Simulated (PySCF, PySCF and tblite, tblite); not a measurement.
**2-mercaptoethyl acetate (C₄H₈O₂S): a path driven as rotation about a bond, and NMR exchange**

Aim: the barrier and rate of rotation about a bond in 2-mercaptoethyl acetate (C₄H₈O₂S) (`CC(=O)OCCS`), and what it does to NMR lines.

Computed with tblite 0.8.0 (tight binding) and PySCF 2.14.0 (DFT, with response routines of our own); each step states its level. Atoms count from 0 throughout.

## 1. The starting structure

15 atoms, charge 0, multiplicity 1; geometry from: force field or distance geometry start.

Bonds of the start (Å): C0–C1 1.51, C0–H7 1.10, C0–H8 1.09, C0–H9 1.09, C1–O2 1.21, C1–O3 1.36, C4–C5 1.52, C4–H10 1.11, C4–H11 1.10, C5–H12 1.11, C5–H13 1.10, C5–S6 1.81, O3–C4 1.44, S6–H14 1.34.

## 2. GFN2-xTB relaxation, start minimum

Job settings and geometry (Å):

```
{"job": {"xc": "GFN2-xTB", "basis": "xTB", "kind": "relax"}, "charge": 0, "multiplicity": 1}
C      2.645900    -0.494800    -0.106800
C      1.255800     0.009800    -0.432900
O      1.027400     1.055600    -0.989600
O      0.328300    -0.872800     0.016000
C     -1.041700    -0.529100    -0.238600
C     -1.562100     0.453500     0.799200
S     -3.302900     0.865100     0.516800
H      2.767900    -0.567600     0.981100
H      3.381200     0.213300    -0.490200
H      2.797600    -1.461200    -0.581200
H     -1.139600    -0.135700    -1.267500
H     -1.615600    -1.464900    -0.205400
H     -1.454200     0.022400     1.812000
H     -0.968200     1.378500     0.793800
H     -3.124300     1.535900    -0.628600
```

The run is started by

```console
> OMP_NUM_THREADS=1 python ens_run.py task.json out
```

This one command runs the whole study; its stages follow in the order run.

Output:

```text
step      E/eV     max force
  0    -653.79094    0.894
  1    -653.82062    0.422
  2    -653.83043    0.498
  3    -653.83634    0.308
  4    -653.84202    0.281
  5    -653.84716    0.116
  6    -653.84770    0.071
  7    -653.84806    0.035
  8    -653.84821    0.033
  9    -653.84839    0.037
 10    -653.84852    0.040
 11    -653.84864    0.030
 12    -653.84874    0.022
 13    -653.84880    0.017
 14    -653.84884    0.017
 15    -653.84886    0.013
 16    -653.84888    0.009
 17    -653.84889    0.007
 18    -653.84890    0.010
 19    -653.84891    0.011
 20    -653.84892    0.008
 21    -653.84893    0.008
 22    -653.84894    0.007
 23    -653.84894    0.010
 24    -653.84895    0.009
 25    -653.84896    0.007
 26    -653.84896    0.007
 27    -653.84897    0.007
 28    -653.84898    0.009
 29    -653.84899    0.009
 30    -653.84900    0.009
 31    -653.84902    0.012
 32    -653.84904    0.014
 33    -653.84907    0.016
 34    -653.84911    0.017
 35    -653.84915    0.016
 36    -653.84918    0.017
 37    -653.84921    0.013
 38    -653.84923    0.014
 39    -653.84925    0.014
 40    -653.84926    0.008
 41    -653.84927    0.009
 42    -653.84928    0.008
 43    -653.84929    0.012
 44    -653.84930    0.012
 45    -653.84931    0.009
 46    -653.84933    0.008
 47    -653.84934    0.007
 48    -653.84934    0.009
 49    -653.84935    0.008
 50    -653.84935    0.005
 51    -653.84936    0.004
 52    -653.84936    0.004
 53    -653.84936    0.004
 54    -653.84936    0.004
 55    -653.84936    0.004
 56    -653.84937    0.003
 57    -653.84937    0.004
 58    -653.84937    0.004
 59    -653.84937    0.004
 60    -653.84937    0.005
 61    -653.84937    0.005
 62    -653.84938    0.004
 63    -653.84938    0.005
 64    -653.84938    0.004
 65    -653.84938    0.003
 66    -653.76478    1.464
 67    -653.80833    1.608
 68    -653.84205    0.419
 69    -653.84759    0.232
 70    -653.84916    0.078
 71    -653.84952    0.044
 72    -653.84969    0.041
 73    -653.84979    0.042
 74    -653.84987    0.033
 75    -653.84992    0.016
 76    -653.84994    0.010
 77    -653.84995    0.012
 78    -653.84997    0.014
 79    -653.84998    0.011
 80    -653.84999    0.010
 81    -653.85000    0.008
 82    -653.85000    0.007
 83    -653.85001    0.006
 84    -653.85001    0.004
 85    -653.85002    0.004
 86    -653.85002    0.003
 87    -653.85002    0.003
 88    -653.85002    0.003
```

The energy fell by 0.059 eV, and the atoms moved 0.13 Å (root mean square).

## 3. Relaxed scan, rotation

Job settings and geometry (Å):

```
{"job": {"xc": "GFN2-xTB", "basis": "xTB", "coordinate": [["t", [0, 1, 3, 4], 0.5], ["t", [2, 1, 3, 4], 0.5]], "kind": "drive"}, "charge": 0, "multiplicity": 1}
C      2.640142    -0.499126    -0.092608
C      1.264215     0.008614    -0.422603
O      1.013405     1.054776    -0.957714
O      0.325961    -0.868395    -0.031735
C     -1.030110    -0.507296    -0.269932
C     -1.534266     0.466457     0.787832
S     -3.303548     0.824797     0.554192
H      2.833387    -0.320938     0.963538
H      3.378275     0.034155    -0.683462
H      2.696478    -1.567894    -0.275934
H     -1.112672    -0.054433    -1.264997
H     -1.596654    -1.439977    -0.236646
H     -1.448528     0.028144     1.781973
H     -0.978544     1.403107     0.751255
H     -3.167231     1.485895    -0.592829
```

Output:

```text
point  coordinate     E/eV
  0    103.800     -653.81177
  1    118.300     -653.71210
  2    133.200     -653.57448
  3    148.100     -653.41898
  4    163.600     -653.30600
  5    179.100     -653.23793
  6    194.600     -653.22689
  7    209.800     -653.25951
  8    224.800     -653.30548
  9    239.800     -653.34701
 10    254.900     -653.48145
 11    269.500     -653.51128
```

The highest point is number 6, 13.5 kcal/mol above the first.

## 4. Nudged elastic band, leg 1

The job, as its differences from that of step 3:

```diff
@@ -1,2 +1,2 @@
-{"job": {"xc": "GFN2-xTB", "basis": "xTB", "coordinate": [["t", [0, 1, 3, 4], 0.5], ["t", [2, 1, 3, 4], 0.5]], "kind": "drive"}, "charge": 0, "multiplicity": 1}
+{"job": {"xc": "GFN2-xTB", "basis": "xTB", "kind": "neb"}, "charge": 0, "multiplicity": 1}
 C      2.640142    -0.499126    -0.092608
```

Output:

```text
image   E - E0 / eV
  0       0.0000
  1       0.0718
  2       0.2849
  3       0.6156
  4       0.5218
  5       0.4050
  6       0.3369
```

The highest point is number 3, 14.2 kcal/mol above the first.

## 5. Saddle search, leg 1

Job settings and geometry (Å):

```
{"job": {"xc": "GFN2-xTB", "basis": "xTB", "kind": "saddle"}, "charge": 0, "multiplicity": 1}
C      2.325007    -0.498864    -0.575235
C      1.462386     0.179009     0.450818
O      1.643354     1.271553     0.897139
O      0.435374    -0.627167     0.897986
C     -0.800289    -0.557544     0.211449
C     -1.641695     0.649808     0.613864
S     -3.251164     0.607004    -0.239463
H      2.805493    -1.359043    -0.112449
H      3.078498     0.184329    -0.954681
H      1.704703    -0.867706    -1.390105
H     -0.633731    -0.549366    -0.875953
H     -1.326288    -1.477653     0.478761
H     -1.873344     0.614481     1.677429
H     -1.142001     1.591221     0.387271
H     -2.786302     0.839936    -1.466831
```

Output:

```text
step      E/eV     max force
  0    -653.23438   0.0608
  1    -653.23308   0.1889
  2    -653.23424   0.0475
  3    -653.23338   0.0914
  4    -653.23403   0.0374
  5    -653.23366   0.0188
  6    -653.23388   0.0404
  7    -653.23369   0.0136
  8    -653.23387   0.0204
  9    -653.23428   0.0240
 10    -653.23482   0.0110
 11    -653.23537   0.0110
 12    -653.23556   0.0232
 13    -653.23559   0.0033
lowest wavenumbers (cm-1): -92.4 53.3 62.5 70.9 198.8 209.0
```

Point group C1; 1 imaginary mode, 92i cm⁻¹, carried by O2, C0, O3. It was not shown to link both ends.

## 6. Saddle search, leg 1

Job settings and geometry (Å):

```
{"job": {"xc": "GFN2-xTB", "basis": "xTB", "kind": "saddle"}, "charge": 0, "multiplicity": 1}
C      2.263722    -0.514611    -0.618636
C      1.514040     0.257766     0.432602
O      1.828496     1.335911     0.838972
O      0.464867    -0.430395     0.995303
C     -0.745610    -0.537494     0.269978
C     -1.666055     0.637136     0.591786
S     -3.283028     0.447646    -0.223139
H      2.802573    -1.315553    -0.112871
H      2.975825     0.136087    -1.116952
H      1.590038    -0.970057    -1.340916
H     -0.559849    -0.587275    -0.810734
H     -1.212964    -1.473088     0.589323
H     -1.871597     0.658690     1.660712
H     -1.224086     1.587806     0.295013
H     -2.876371     0.767432    -1.450440
```

Output:

```text
step      E/eV     max force
  0    -653.22689   0.0621
  1    -653.23015   0.1693
  2    -653.22846   0.0274
  3    -653.23038   0.1142
  4    -653.22935   0.0210
  5    -653.23042   0.0258
  6    -653.23160   0.0169
  7    -653.23281   0.0266
  8    -653.23381   0.0337
  9    -653.23482   0.0366
 10    -653.23534   0.0468
 11    -653.23557   0.0108
 12    -653.23559   0.0047
 13    -653.23559   0.0030
lowest wavenumbers (cm-1): -92.5 53.1 62.8 72.5 198.6 209.1
```

Point group C1; 1 imaginary mode, 92i cm⁻¹, carried by O2, C0, O3. It was not shown to link both ends.

## 7. Shieldings, start: PBE0/pcSseg-1

Job settings and geometry (Å):

```
{"job": {"kind": "nmr", "xc": "PBE0", "basis": "pcSseg-1", "pop": false}, "charge": 0, "multiplicity": 1}
C      2.640142    -0.499126    -0.092608
C      1.264215     0.008614    -0.422603
O      1.013405     1.054776    -0.957714
O      0.325961    -0.868395    -0.031735
C     -1.030110    -0.507296    -0.269932
C     -1.534266     0.466457     0.787832
S     -3.303548     0.824797     0.554192
H      2.833387    -0.320938     0.963538
H      3.378275     0.034155    -0.683462
H      2.696478    -1.567894    -0.275934
H     -1.112672    -0.054433    -1.264997
H     -1.596654    -1.439977    -0.236646
H     -1.448528     0.028144     1.781973
H     -0.978544     1.403107     0.751255
H     -3.167231     1.485895    -0.592829
```

Output:

```text
coarse grid: 13104 points
cycle   1  E = -705.1481235570  dE =  9.658e-01  |g| = 8.715e-01  |ddm| = 3.382e+00
cycle   2  E = -704.8608015839  dE =  2.873e-01  |g| = 1.531e+00  |ddm| = 1.549e+00
cycle   3  E = -705.2790646395  dE = -4.183e-01  |g| = 2.578e-01  |ddm| = 1.119e+00
cycle   4  E = -705.2908873215  dE = -1.182e-02  |g| = 8.228e-02  |ddm| = 2.121e-01
cycle   5  E = -705.2919316599  dE = -1.044e-03  |g| = 2.280e-02  |ddm| = 5.585e-02
cycle   6  E = -705.2920432980  dE = -1.116e-04  |g| = 4.201e-03  |ddm| = 1.895e-02
cycle   7  E = -705.2920468565  dE = -3.558e-06  |g| = 1.128e-03  |ddm| = 3.598e-03
final grid: 121976 points
cycle   8  E = -705.3574222056  dE = -2.199e-05  |g| = 1.368e-02  |ddm| = 2.610e-02
cycle   9  E = -705.3573765251  dE =  4.568e-05  |g| = 2.080e-02  |ddm| = 2.131e-02
cycle  10  E = -705.3574569485  dE = -8.042e-05  |g| = 2.281e-03  |ddm| = 1.314e-02
cycle  11  E = -705.3574578592  dE = -9.107e-07  |g| = 4.629e-04  |ddm| = 1.563e-03
cycle  12  E = -705.3574578950  dE = -3.579e-08  |g| = 1.402e-04  |ddm| = 3.883e-04
cycle  13  E = -705.3574578988  dE = -3.899e-09  |g| = 3.276e-05  |ddm| = 1.372e-04
cycle  14  E = -705.3574578991  dE = -2.392e-10  |g| = 1.072e-05  |ddm| = 4.169e-05
converged SCF energy = -705.3574578991

GIAO shielding tensors (ppm)
atom      isotropic    diamagn.    paramagn.     s11        s22        s33       span
  0 C      163.916     248.833     -84.918    141.884    155.698    194.165     52.281
  1 C       10.032     252.140    -242.108    -91.993     49.087     73.000    164.993
  2 O     -108.082     404.900    -512.982   -395.396   -227.911    299.062    694.458
  3 O      112.734     403.646    -290.912    -56.323    178.955    215.570    271.893
  4 C      117.477     247.190    -129.713     75.830    112.892    163.710     87.880
  5 C      159.438     250.138     -90.701    135.528    165.930    176.854     41.326
  6 S      626.698    1053.822    -427.124    502.164    539.841    838.089    335.925
  7 H       29.470      28.810       0.661     26.141     28.099     34.172      8.032
  8 H       29.853      27.502       2.351     25.716     28.242     35.600      9.884
  9 H       29.595      28.709       0.886     25.390     29.147     34.249      8.859
 10 H       27.344      32.815      -5.471     23.173     29.042     29.818      6.645
 11 H       27.869      30.933      -3.063     22.672     29.476     31.460      8.788
 12 H       29.724      30.851      -1.127     23.931     29.399     35.842     11.911
 13 H       28.472      32.227      -3.754     22.060     29.112     34.245     12.185
 14 H       30.302      29.270       1.032     22.533     28.589     39.785     17.252
```

Wall time 14 s (1 thread of Arm Neoverse V2, shared host); peak memory 0.75 GiB.

In short: HOMO -7.06 eV, LUMO 0.14 eV; dipole 1.89 D.

[end of part 1 of 2]
